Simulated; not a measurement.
# Fe3S: a trial structure relaxed, part 2 of 3

Where does Fe3S go from the start given, Cu3Au (L1_2) type (Pm-3m, No. 221)?

DFT PBE, scalar-relativistic, plane waves, PAW. The steps go on from the part before.

**4. Full relaxation**

Contents of input.yaml:

```yaml
crystal:
  lattice:
    - [3.6605425983, 0.0, 0.0]
    - [0.0, 3.6605425983, 0.0]
    - [0.0, 0.0, 3.6605425983]
  atoms:
    - { symbol: Fe, position: [0.0, 0.5, 0.5], spin: 3.07 }
    - { symbol: Fe, position: [0.5, 0.0, 0.5], spin: 3.07 }
    - { symbol: Fe, position: [0.5, 0.5, 0.0], spin: 3.07 }
    - { symbol: S, position: [0.0, 0.0, 0.0], spin: 0.19 }
basis:
  ecutwfc: 420
kpoints:
  mp_grid: { grid: [12, 12, 12] }
hamiltonian:
  xc: pbe
scf:
  occupations: { method: gaussian, width: 0.1 }
output:
  forces: true
  stress: true
  eigenvalues: true
  populations: true
magnetization:
  spin_polarized: true
relax:
  adjacent_minimum: "off"
  f_tol: 0.01
  max_steps: 80
  cell: { stress_tol: 0.05 }
```

Launch:

```console
> dft run input.yaml --threads 1 --pin off --max-ram 2560MiB --backend cpu --events-out ev --progress --plain --runs-dir out
```

Standard output:

```text
Warning: RAYON_NUM_THREADS=1 ignored (pool sized by the plan → 1); use --threads N
Engine: dft, aarch64-unknown-linux-gnu
Pseudopotentials: kind: paw
Pseudopotential: Fe, paw, valence charge 16, recommended cutoff 420 eV (normal), Fe.paw
Pseudopotential: S, paw, valence charge 6, recommended cutoff 420 eV (normal), S.paw
Functional definition: PBE
  parameter kappa = 0.804
  parameter beta = 0.06672455060314922
  exchange = pbe_x(kappa = kappa, mu = beta*pi^2/3)
  correlation = pbe_c(beta = beta)
Crystal: 4 atoms, lattice volume = 49.050 Å³
Basis set: ecut = 420 eV, 949 PW (Γ), exchange–correlation on 50×50×50 points (8 copies of the dense FFT grid, shifted against one another)
Bands: 39, of which v1, the nominal top of the filled ones, is band 27 counted from 1 (26 counted from 0)
Symmetry: 48 space group operations
Space group: Pm-3m (ITA 221), of the structure as read, at distance tolerance 3.7e-5 Å
Magnetic group: BNS 221.92 (UNI 1594), of the structure as read, at distance tolerance 3.7e-5 Å
k-points: 84 of 1728
Non-local potential: Fe, projectors of the file, l = 0: 3, l = 1: 2, l = 2: 3, l = 3: 1
Non-local potential: S, projectors of the file, l = 0: 2, l = 1: 2, l = 2: 2
PAW form: soft (Blöchl's): semilocal exchange-correlation on the pseudo side does not see the compensation charge
PAW one-centre angular grid: Fe, 590 points (default); XC on 64 Gauss nodes
PAW one-centre angular grid: S, 110 points (default); XC on 64 Gauss nodes
Initial density: superposition of atomic densities (chi_scale 0.1, normalization cell, long waves kept (reshape's long-wave potential 0.00 eV rms))
Starting moments: Σ|m| = 9.4 μB on 4 of 4 sites
Initial wavefunctions: pseudopotential atomic-orbital guess
Functional: x = pbe(κ = 0.804, μ = 0.2195149727645171), c = pbe(β = 0.06672455060314922)
SCF iter   1: F=—  HF=-14340.284256 eV  |F-HF|=—  |Δ(HF+E_count)|=         —  Δρ=4.16e-2 (↑4.04e-2 ↓4.16e-2)  dr2=3.44e0  dr2_m=3.14e-1  M=8.814 μB ∫|m|=8.854 μB  β_m=0.30  ethr=3.10e-3  ⟨swp⟩=5.7  Hψ=23528  notcnv=0
Mixer restart at iter 1: flushing history
preconditioner: auto → Kerker (q_TF=auto, 2.772 Å⁻¹)  [metal: Δε(μ)=0.008 eV  Ē_g=8.557 eV  σ=0.100 eV  W_gap=0.04  n_scr=18 (ndim 8)  ℏωp=29.0 eV  f_vac=0.000  D(μ)=3.26/eV (n_scr^D=32)]
spin=Collinear: Kerker preconditioning applied to the charge; magnetization (m = ρ↑ − ρ↓) channel mixes plain (no charge-response kernel on spin).
SCF iter   2: F=—  HF=-14341.559714 eV  |F-HF|=—  |Δ(HF+E_count)|=    1.28e0  Δρ=3.27e-2 (↑2.56e-2 ↓3.27e-2)  dr2=2.24e0  dr2_m=1.35e-1  M=8.725 μB ∫|m|=8.783 μB  β_m=0.65  ethr=3.10e-3  ⟨swp⟩=2.1  Hψ=9229  notcnv=0  defer=614
SCF iter   3: F=—  HF=-14342.891273 eV  |F-HF|=—  |Δ(HF+E_count)|=    1.33e0  Δρ=1.17e-2 (↑8.75e-3 ↓1.17e-2)  dr2=3.50e-1  dr2_m=2.47e-3  M=8.554 μB ∫|m|=8.668 μB  β_m=0.69  ethr=3.10e-3  ⟨swp⟩=2.7  Hψ=11137  notcnv=0  defer=610
SCF iter   4: F=—  HF=-14342.794656 eV  |F-HF|=—  |Δ(HF+E_count)|=   9.66e-2  Δρ=1.07e-2 (↑1.07e-2 ↓7.70e-3)  dr2=9.10e-2  dr2_m=3.13e-3  M=8.575 μB ∫|m|=8.695 μB  β_m=0.66  ethr=6.47e-4  ⟨swp⟩=3.0  Hψ=11677  notcnv=0  defer=575
SCF iter   5: F=—  HF=-14342.883101 eV  |F-HF|=—  |Δ(HF+E_count)|=         —  Δρ=6.29e-3 (↑3.54e-3 ↓6.29e-3)  dr2=3.20e-2  dr2_m=2.68e-3  M=8.671 μB ∫|m|=8.785 μB  β_m=0.66  ethr=1.69e-4  ⟨swp⟩=2.1  Hψ=10136  notcnv=0  defer=575
Mixer restart at iter 5: flushing history
SCF iter   6: F=—  HF=-14342.905750 eV  |F-HF|=—  |Δ(HF+E_count)|=   2.26e-2  Δρ=3.01e-3 (↑3.01e-3 ↓2.27e-3)  dr2=7.26e-3  dr2_m=1.78e-3  M=8.689 μB ∫|m|=8.804 μB  β_m=0.75  ethr=5.92e-5  ⟨swp⟩=2.5  Hψ=11197  notcnv=0  defer=575
SCF iter   7: F=—  HF=-14342.907237 eV  |F-HF|=—  |Δ(HF+E_count)|=   1.49e-3  Δρ=2.21e-3 (↑1.36e-3 ↓2.21e-3)  dr2=6.93e-3  dr2_m=1.53e-4  M=8.697 μB ∫|m|=8.811 μB  β_m=0.85  ethr=1.35e-5  ⟨swp⟩=2.3  Hψ=11169  notcnv=0  defer=575
SCF iter   8: F=—  HF=-14342.905549 eV  |F-HF|=—  |Δ(HF+E_count)|=   1.69e-3  Δρ=8.61e-4 (↑4.93e-4 ↓8.61e-4)  dr2=4.27e-4  dr2_m=3.10e-5  M=8.695 μB ∫|m|=8.811 μB  β_m=0.92  ethr=1.28e-5  ⟨swp⟩=2.0  Hψ=9602  notcnv=0  defer=574
SCF iter   9: F=—  HF=-14342.906094 eV  |F-HF|=—  |Δ(HF+E_count)|=   5.46e-4  Δρ=2.63e-4 (↑1.77e-4 ↓2.63e-4)  dr2=4.75e-5  dr2_m=2.08e-6  M=8.692 μB ∫|m|=8.807 μB  β_m=0.96  ethr=7.92e-7  ⟨swp⟩=2.1  Hψ=8542  notcnv=0  defer=574
SCF iter  10: F=—  HF=-14342.906126 eV  |F-HF|=—  |Δ(HF+E_count)|=   3.16e-5  Δρ=3.26e-5 (↑3.26e-5 ↓3.23e-5)  dr2=1.26e-6  dr2_m=2.26e-7  M=8.691 μB ∫|m|=8.806 μB  β_m=0.98  ethr=8.80e-8  ⟨swp⟩=2.9  Hψ=11244  notcnv=0  defer=574
SCF iter  11: F=—  HF=-14342.906128 eV  |F-HF|=—  |Δ(HF+E_count)|=   2.14e-6  Δρ=2.92e-5 (↑1.75e-5 ↓2.92e-5)  dr2=9.86e-7  dr2_m=2.59e-8  M=8.690 μB ∫|m|=8.806 μB  β_m=0.99  ethr=2.33e-9  ⟨swp⟩=2.0  Hψ=8826  notcnv=0  defer=574
SCF iter  12: F=—  HF=-14342.906128 eV  |F-HF|=—  |Δ(HF+E_count)|=   9.87e-8  Δρ=4.55e-6 (↑4.55e-6 ↓2.24e-6)  dr2=1.57e-8  dr2_m=8.55e-10  M=8.691 μB ∫|m|=8.806 μB  β_m=1.00  ethr=1.83e-9  ⟨swp⟩=2.1  Hψ=8240  notcnv=0  defer=574
SCF iter  13: F=-14342.906128 eV  HF=-14342.906128 eV  |F-HF|=7.44e-10  |Δ(HF+E_count)|=  3.26e-10  Δρ=8.37e-7 (↑5.05e-7 ↓8.37e-7)  dr2=7.74e-10  dr2_m=2.42e-11  M=8.691 μB ∫|m|=8.806 μB  ethr=2.90e-11  ⟨swp⟩=7.9  Hψ=27480  notcnv=0
SCF 1 converged in 13 iterations: F = -14342.906128 eV  dr2 = 7.74e-10
relax step   1: F+E_penalty+E_count = -14342.90612805 eV  Δ(F+E_penalty+E_count) = +0.000e0 eV  max|allowed force component| = 7.797e-29 eV/Å  Δτ_max = 0.0000 Å  P = +0.863 GPa  Ω = 49.050 Å³  (13 SCF iters, dr2 threshold 1.00e-7 eV, accepted)
Crystal: 4 atoms, lattice volume = 49.226 Å³
Initial density: handed on by an earlier stage of this run
Starting moments: Σ|m| = 9.4 μB on 4 of 4 sites; this step starts from the density that it was given
Initial wavefunctions: those handed on with the density
iter 1 solved again at ethr=2.43e-7 eV; its pass at ethr=3.10e-3 eV (dr2=1.31e-4 eV) is discarded
SCF iter   1: F=—  HF=-14342.906667 eV  |F-HF|=—  |Δ(HF+E_count)|=         —  Δρ=5.19e-4 (↑5.19e-4 ↓2.01e-4)  dr2=1.37e-4  dr2_m=2.72e-5  M=8.698 μB ∫|m|=8.815 μB  β_m=0.65  ethr=2.43e-7  ⟨swp⟩=2.0  Hψ=27427  notcnv=0
preconditioner: auto → none  [metal: Δε(μ)=0.008 eV  Ē_g=8.694 eV  σ=0.100 eV  W_gap=0.04  n_scr=6 (ndim 8)  ℏωp=29.0 eV  f_vac=0.000  D(μ)=2.90/eV (n_scr^D=26)]
SCF iter   2: F=—  HF=-14342.906658 eV  |F-HF|=—  |Δ(HF+E_count)|=   8.85e-6  Δρ=3.45e-4 (↑3.45e-4 ↓3.13e-4)  dr2=1.26e-4  dr2_m=1.10e-6  M=8.698 μB ∫|m|=8.815 μB  β_m=0.34  ethr=2.43e-7  ⟨swp⟩=2.0  Hψ=11131  notcnv=0
SCF iter   3: F=—  HF=-14342.906644 eV  |F-HF|=—  |Δ(HF+E_count)|=   1.46e-5  Δρ=1.09e-4 (↑8.78e-5 ↓1.09e-4)  dr2=1.04e-6  dr2_m=4.12e-6  M=8.699 μB ∫|m|=8.815 μB  β_m=0.51  ethr=2.34e-7  ⟨swp⟩=2.5  Hψ=10029  notcnv=0
SCF iter   4: F=—  HF=-14342.906688 eV  |F-HF|=—  |Δ(HF+E_count)|=   4.41e-5  Δρ=8.17e-5 (↑2.59e-5 ↓8.17e-5)  dr2=2.39e-6  dr2_m=1.09e-6  M=8.700 μB ∫|m|=8.816 μB  β_m=0.72  ethr=1.92e-9  ⟨swp⟩=2.0  Hψ=11153  notcnv=0
SCF iter   5: F=—  HF=-14342.906713 eV  |F-HF|=—  |Δ(HF+E_count)|=   2.47e-5  Δρ=2.78e-5 (↑1.22e-5 ↓2.78e-5)  dr2=3.65e-7  dr2_m=1.04e-7  M=8.701 μB ∫|m|=8.817 μB  β_m=0.82  ethr=1.92e-9  ⟨swp⟩=2.1  Hψ=11195  notcnv=0
SCF iter   6: F=—  HF=-14342.906713 eV  |F-HF|=—  |Δ(HF+E_count)|=   3.30e-7  Δρ=1.19e-5 (↑1.19e-5 ↓6.78e-6)  dr2=1.09e-7  dr2_m=5.73e-9  M=8.701 μB ∫|m|=8.818 μB  β_m=0.91  ethr=6.76e-10  ⟨swp⟩=2.0  Hψ=11131  notcnv=0
SCF iter   7: F=-14342.906713 eV  HF=-14342.906713 eV  |F-HF|=5.31e-8  |Δ(HF+E_count)|=   1.91e-7  Δρ=7.22e-6 (↑5.25e-6 ↓7.22e-6)  dr2=6.05e-8  dr2_m=9.68e-10  M=8.701 μB ∫|m|=8.818 μB  ethr=2.02e-10  ⟨swp⟩=1.6  Hψ=19207  notcnv=0
the search or the solves at the SCF's close seem to have found levels that the self-consistency loop had missed (the run counts 1). By its estimate they hold under 1e-12 electrons; where the run keeps them, the occupations were computed again with them
SCF 2 converged in 7 iterations: F = -14342.906713 eV  dr2 = 6.05e-8
relax step   2: F+E_penalty+E_count = -14342.90671315 eV  Δ(F+E_penalty+E_count) = -5.851e-4 eV  max|allowed force component| = 2.373e-29 eV/Å  Δτ_max = 0.0000 Å  P = +0.362 GPa  Ω = 49.226 Å³  energy of the carried Pulay correction = -8.799e-5 eV  (7 SCF iters, dr2 threshold 4.00e-7 eV, accepted)
Crystal: 4 atoms, lattice volume = 49.354 Å³
iter 1 solved again at ethr=1.30e-7 eV; its pass at ethr=3.10e-3 eV (dr2=7.04e-5 eV) is discarded
SCF iter   1: F=—  HF=-14342.906773 eV  |F-HF|=—  |Δ(HF+E_count)|=         —  Δρ=3.68e-4 (↑3.68e-4 ↓1.47e-4)  dr2=7.28e-5  dr2_m=1.29e-5  M=8.706 μB ∫|m|=8.824 μB  β_m=0.65  ethr=1.30e-7  ⟨swp⟩=2.0  Hψ=27220  notcnv=0
preconditioner: auto → none  [metal: Δε(μ)=0.007 eV  Ē_g=8.678 eV  σ=0.100 eV  W_gap=0.04  n_scr=6 (ndim 8)  ℏωp=29.0 eV  f_vac=0.000  D(μ)=2.88/eV (n_scr^D=26)]
SCF iter   2: F=—  HF=-14342.906767 eV  |F-HF|=—  |Δ(HF+E_count)|=   6.22e-6  Δρ=2.53e-4 (↑2.53e-4 ↓2.23e-4)  dr2=6.65e-5  dr2_m=5.74e-7  M=8.706 μB ∫|m|=8.823 μB  β_m=0.34  ethr=1.30e-7  ⟨swp⟩=2.0  Hψ=11131  notcnv=0
SCF iter   3: F=—  HF=-14342.906759 eV  |F-HF|=—  |Δ(HF+E_count)|=   8.11e-6  Δρ=7.66e-5 (↑5.96e-5 ↓7.66e-5)  dr2=6.06e-7  dr2_m=1.95e-6  M=8.707 μB ∫|m|=8.824 μB  β_m=0.51  ethr=1.23e-7  ⟨swp⟩=2.5  Hψ=10062  notcnv=0
SCF iter   4: F=—  HF=-14342.906781 eV  |F-HF|=—  |Δ(HF+E_count)|=   2.23e-5  Δρ=5.47e-5 (↑1.84e-5 ↓5.47e-5)  dr2=1.02e-6  dr2_m=5.11e-7  M=8.707 μB ∫|m|=8.824 μB  β_m=0.74  ethr=1.12e-9  ⟨swp⟩=2.0  Hψ=11151  notcnv=0
SCF iter   5: F=—  HF=-14342.906793 eV  |F-HF|=—  |Δ(HF+E_count)|=   1.22e-5  Δρ=1.99e-5 (↑7.87e-6 ↓1.99e-5)  dr2=1.97e-7  dr2_m=4.76e-8  M=8.708 μB ∫|m|=8.825 μB  β_m=0.83  ethr=1.12e-9  ⟨swp⟩=2.0  Hψ=11173  notcnv=0
SCF iter   6: F=-14342.906793 eV  HF=-14342.906793 eV  |F-HF|=2.76e-7  |Δ(HF+E_count)|=   3.34e-7  Δρ=1.60e-5 (↑1.31e-5 ↓1.60e-5)  dr2=3.18e-7  dr2_m=3.90e-9  M=8.708 μB ∫|m|=8.825 μB  ethr=3.65e-10  ⟨swp⟩=2.1  Hψ=23132  notcnv=0
SCF 3 converged in 6 iterations: F = -14342.906793 eV  dr2 = 3.18e-7
relax step   3: F+E_penalty+E_count = -14342.90679321 eV  Δ(F+E_penalty+E_count) = -8.006e-5 eV  max|allowed force component| = 1.584e-29 eV/Å  Δτ_max = 0.0000 Å  P = +0.000 GPa  Ω = 49.354 Å³  energy of the carried Pulay correction = -1.518e-4 eV  (6 SCF iters, dr2 threshold 3.28e-7 eV, accepted)
Initial wavefunctions: pseudopotential atomic-orbital guess (no wavefunctions were taken with the density)
iter 1 solved again at ethr=1.88e-7 eV; its pass at ethr=3.10e-3 eV (dr2=1.02e-4 eV) is discarded
SCF iter   1: F=—  HF=-14342.906622 eV  |F-HF|=—  |Δ(HF+E_count)|=         —  Δρ=2.76e-4 (↑2.76e-4 ↓1.77e-4)  dr2=2.10e-6  dr2_m=1.62e-6  M=8.709 μB ∫|m|=8.826 μB  β_m=0.65  ethr=1.88e-7  ⟨swp⟩=3.0  Hψ=41730  notcnv=0
preconditioner: auto → none  [metal: Δε(μ)=0.007 eV  Ē_g=8.677 eV  σ=0.100 eV  W_gap=0.04  n_scr=6 (ndim 8)  ℏωp=29.0 eV  f_vac=0.000  D(μ)=2.87/eV (n_scr^D=26)]
SCF iter   2: F=—  HF=-14342.906903 eV  |F-HF|=—  |Δ(HF+E_count)|=   2.81e-4  Δρ=9.67e-5 (↑9.67e-5 ↓6.20e-5)  dr2=2.65e-7  dr2_m=1.97e-7  M=8.709 μB ∫|m|=8.826 μB  β_m=0.64  ethr=3.89e-9  ⟨swp⟩=1.4  Hψ=7390  notcnv=0
SCF iter   3: F=—  HF=-14342.906942 eV  |F-HF|=—  |Δ(HF+E_count)|=   3.88e-5  Δρ=1.23e-5 (↑1.23e-5 ↓8.54e-6)  dr2=1.30e-7  dr2_m=1.90e-9  M=8.709 μB ∫|m|=8.826 μB  β_m=0.47  ethr=4.90e-10  ⟨swp⟩=2.7  Hψ=10603  notcnv=0
SCF iter   4: F=—  HF=-14342.906942 eV  |F-HF|=—  |Δ(HF+E_count)|=   3.10e-8  Δρ=1.59e-6 (↑4.53e-7 ↓1.59e-6)  dr2=1.21e-9  dr2_m=2.75e-10  M=8.708 μB ∫|m|=8.825 μB  β_m=0.74  ethr=2.41e-10  ⟨swp⟩=2.3  Hψ=9520  notcnv=0
SCF iter   5: F=—  HF=-14342.906940 eV  |F-HF|=—  |Δ(HF+E_count)|=   1.48e-6  Δρ=9.87e-7 (↑9.87e-7 ↓8.00e-7)  dr2=1.38e-10  dr2_m=2.85e-10  M=8.708 μB ∫|m|=8.825 μB  β_m=0.87  ethr=2.24e-12  ⟨swp⟩=2.1  Hψ=11174  notcnv=0
SCF iter   6: F=—  HF=-14342.906940 eV  |F-HF|=—  |Δ(HF+E_count)|=   1.79e-9  Δρ=3.00e-7 (↑2.61e-7 ↓3.00e-7)  dr2=1.35e-10  dr2_m=1.98e-11  M=8.708 μB ∫|m|=8.825 μB  β_m=0.85  ethr=1.00e-12  ⟨swp⟩=2.0  Hψ=9086  notcnv=0
SCF iter   7: F=—  HF=-14342.906940 eV  |F-HF|=—  |Δ(HF+E_count)|=  6.18e-11  Δρ=1.49e-7 (↑8.56e-8 ↓1.49e-7)  dr2=1.10e-11  dr2_m=1.58e-12  M=8.708 μB ∫|m|=8.825 μB  β_m=0.77  ethr=1.00e-12  ⟨swp⟩=2.2  Hψ=8186  notcnv=0
SCF iter   8: F=—  HF=-14342.906940 eV  |F-HF|=—  |Δ(HF+E_count)|=  4.00e-11  Δρ=6.67e-8 (↑3.19e-8 ↓6.67e-8)  dr2=3.03e-12  dr2_m=3.26e-13  M=8.708 μB ∫|m|=8.825 μB  β_m=0.88  ethr=1.00e-12  ⟨swp⟩=1.0  Hψ=6552  notcnv=0
SCF iter   9: F=-14342.906940 eV  HF=-14342.906940 eV  |F-HF|=5.46e-12  |Δ(HF+E_count)|=  1.82e-11  Δρ=3.01e-8 (↑2.88e-8 ↓3.01e-8)  dr2=1.25e-12  dr2_m=1.32e-14  M=8.708 μB ∫|m|=8.825 μB  ethr=1.00e-12  ⟨swp⟩=2.6  Hψ=18798  notcnv=0
SCF 4 converged in 9 iterations: F = -14342.906940 eV  dr2 = 1.25e-12
relax step   4: F+E_penalty+E_count = -14342.90694028 eV  Δ(F+E_penalty+E_count) = -1.471e-4 eV  max|allowed force component| = 1.216e-29 eV/Å  Δτ_max = 0.0000 Å  P = -0.001 GPa  Ω = 49.354 Å³  stress off target by 8.65e-4 GPa  SCF on the basis re-selected at this cell (its energy is not comparable with the rows above)  (9 SCF iters)
basis re-selected at this cell: Δ(F+E_penalty+E_count) = -1.471e-4 eV, ΔP = -0.001 GPa vs the last step (what re-selecting the basis moved, of the pressure what is left beyond the Pulay correction that the steps carried, after the strain that the cell walked since its last selection, with what the two solves' SCF thresholds leave and, on support functions, any second-order correction that the steps lacked; it is no measure of the basis error at this ecutwfc). This SCF's stress stands 8.65e-4 GPa from its target on what of the cell is left free (relax.cell.stress_tol is 5.00e-2 GPa) and its largest allowed force component is 1.22e-29 eV/Å (relax.f_tol is 1.00e-2 eV/Å): within both
SCF converged after 9 iterations
Magnetization: 8.7085 μB (31.3542 up, 22.6458 down)
Absolute magnetization: 8.8255 μB (∫|ρ↑−ρ↓|, with the PAW one-centre terms)
Spin contamination: 0.0997 ħ² per cell (⟨S²⟩ above its minimum at these occupations)
Per-site moments (μB) at R_I (Å): [(2.8155411388290617, 1.069915965127658), (2.8155411388290648, 1.069915965127658), (2.8155411388290625, 1.069915965127658), (0.19157882124369216, 1.069915965127658)]
Free energy (F): -14342.906940 eV
Harris-Foulkes:  -14342.906940 eV  (|F-HF|=5.46e-12)
Internal energy: -14342.892595 eV  (E = F + TS)
E sigma→0 (E₀):  -14342.899768 eV
Entropy (-TS):   -0.014345 eV (-3.586 meV/atom)
Fermi energy:    16.967754 eV
--- Per-component energies (eV) ---
  E_band       = -683.672565
  E_kinetic    = 1155.529234
  E_local      = -7215.486910  (includes V_loc(G=0)·N_el)
  E_nonlocal   = 700.882470
  E_hartree    = 3065.863767
  E_xc         = -448.103532
  E_vxc        = -539.438603  (∫ρ·V_xc dr)
  E_paw        = -4709.181624  (= ΣΔE_a)
  E_vpaw       = -916.888942  (= ΣTr[D̂ρ^β])
  E_aug_tail   = 0.002530  (compensation charges beyond the density's cutoff)
  E_ewald      = -6892.398529
  E_smearing   = -0.014345  (= −TS)
  E_closure    = -0.000000  (closes the sum)
  Σ components = -14342.906940   (vs F -14342.906940, Δ=0.00e0)
--- Forces (eV/Å), atoms counted from 1 ---
  atom   1  Fe     0.00000000     0.00000000    -0.00000000
  atom   2  Fe    -0.00000000     0.00000000    -0.00000000
  atom   3  Fe    -0.00000000    -0.00000000    -0.00000000
  atom   4  S     -0.00000000     0.00000000     0.00000000
  max |Σ_I F_I| component: 2.47e-29 eV/Å
--- Stress (GPa, compression-positive) ---
       -0.000865       0.000000       0.000000
        0.000000      -0.000865       0.000000
        0.000000       0.000000      -0.000865
  P = ⅓ Tr σ = -0.0009 GPa (-0.009 kbar)
--- Band table (eV; the first three rows and the last of 168) ---
  k-point 0 ↑: bands = ["-71.7654", "-71.7135", "-71.7135", "-37.9114", "-37.9114", "-37.9114", "-37.8164", "-37.8164", "-37.8164", "-37.6771", "-37.6771", "-37.6771", "0.9984", "10.7510", "12.2176", "12.2176", "12.2176", "12.2196", "12.2196", "12.5376", "12.5376", "12.5376", "14.3730", "14.3730", "14.3730", "15.2039", "15.2039", "15.4788", "15.9261", "16.2502", "16.2502", "16.2502", "22.2988", "22.2988", "23.4542", "23.4542", "23.4542", "28.3552", "28.3552"]
  k-point 1 ↑: bands = ["-71.7646", "-71.7143", "-71.7135", "-37.9095", "-37.9095", "-37.9086", "-37.8170", "-37.8170", "-37.8166", "-37.6804", "-37.6785", "-37.6785", "1.0406", "10.7011", "11.5353", "11.9683", "11.9683", "12.2755", "12.5619", "12.7689", "12.7827", "12.7827", "14.3457", "14.4574", "14.4574", "15.1717", "15.2045", "15.7350", "15.8910", "16.1925", "16.1925", "16.2503", "21.9683", "22.2782", "23.3812", "23.3812", "23.7025", "27.8274", "27.8274"]
  k-point 2 ↑: bands = ["-71.7623", "-71.7166", "-71.7135", "-37.9039", "-37.9039", "-37.9002", "-37.8187", "-37.8187", "-37.8170", "-37.6900", "-37.6824", "-37.6824", "1.1609", "10.2096", "11.2707", "11.6384", "11.6384", "12.4374", "12.6323", "13.1028", "13.1028", "13.1368", "14.2668", "14.6874", "14.6874", "15.0670", "15.2040", "15.7884", "16.0485", "16.0485", "16.2505", "16.3085", "21.3250", "22.2185", "23.0969", "23.0969", "24.2357", "27.4096", "27.4096"]
  k-point 83 ↓: bands = ["-68.4908", "-68.4908", "-68.4908", "-34.8252", "-34.7532", "-34.7532", "-34.7532", "-34.5466", "-34.5466", "-34.5466", "-34.5196", "-34.5196", "2.6549", "10.7437", "10.7437", "10.7437", "13.4291", "13.4291", "13.4291", "16.1918", "16.2533", "16.2533", "16.2533", "17.4492", "17.4492", "17.4492", "17.4867", "17.9854", "17.9854", "18.6784", "18.6784", "18.6784", "22.0334", "22.0334", "22.0334", "26.6838", "26.6838", "26.6838", "30.2968"]
--- Relaxed structure (3 steps of the walk, 3 accepted, 1 SCFs on fresh bases) ---
  F+E_penalty+E_count = -14342.90694028 eV   max|allowed force component| = 1.216e-29 eV/Å   (the final SCF, on the basis selected at the relaxed cell)
  cell:  # Å, volume = 49.3540 Å³
    - [3.6680961660194744, -3.109574389375224e-35, -3.209883240645393e-35]
    - [9.729958573206346e-35, 3.6680961660194744, 0.0]
    - [3.209883240645393e-35, 0.0, 3.6680961660194744]
  atoms:
    - { symbol: Fe, position: [-2.740272747654753e-37, 0.5, 0.5] }
    - { symbol: Fe, position: [0.5, -3.4253409341883325e-38, 0.5] }
    - { symbol: Fe, position: [0.5, 0.5, -7.707017107132632e-38] }
    - { symbol: S, position: [-9.590954618802886e-37, 1.7126704687390788e-38, 2.569005702709856e-38] }
--- Löwdin populations: 4 sites ---
  site symbol       q [e]    m [muB]
     0     Fe     15.6089     2.8362
     1     Fe     15.6089     2.8362
     2     Fe     15.6089     2.8362
     3      S      6.4448     0.3039
  spilling = 0.013491 (of n_electrons = 54.000000)
```

Wall time 75 s (1 thread of Arm Neoverse V2, shared host); peak memory 0.52 GiB.

Step by step:

| step | E - E(step 1) (eV/cell) | largest force component (eV/Å) | pressure (GPa) | volume (Å³) |
| --- | --- | --- | --- | --- |
| 1 | 0.0000 | 0.0000 | 0.86 | 49.05 |
| 2 | -0.0006 | 0.0000 | 0.36 | 49.23 |
| 3 | -0.0007 | 0.0000 | 0.00 | 49.35 |
| 4 | -0.0008 | 0.0000 | 0.00 | 49.35 |

Step 1 is the start. Step 4 repeats the geometry before it on a plane-wave basis chosen anew for that cell, so its energy need not be comparable with the rows above.

|  | before | after | change |
| --- | --- | --- | --- |
| a (Å) | 3.661 | 3.668 | +0.2 % |
| b (Å) | 3.661 | 3.668 | +0.2 % |
| c (Å) | 3.661 | 3.668 | +0.2 % |
| volume (Å³/atom) | 12.26 | 12.34 | +0.6 % |
| shortest distance (Å) | 2.588 | 2.594 | +0.2 % |
| space group (0.01 Å) | Pm-3m | Pm-3m | same |

The run keeps the 48 symmetry operations of the start, so it could not have lowered the symmetry.

Site by site:

| atom | moment in the atom's sphere (μB) | Löwdin electrons |
| --- | --- | --- |
| Fe1 | 2.82 | 15.61 |
| Fe2 | 2.82 | 15.61 |
| Fe3 | 2.82 | 15.61 |
| S4 | 0.19 | 6.44 |

The Löwdin counts miss 0.73 of the 54 electrons, which the atomic orbitals do not span, so they are no charges.

(Part 2 of 3 ends here.)
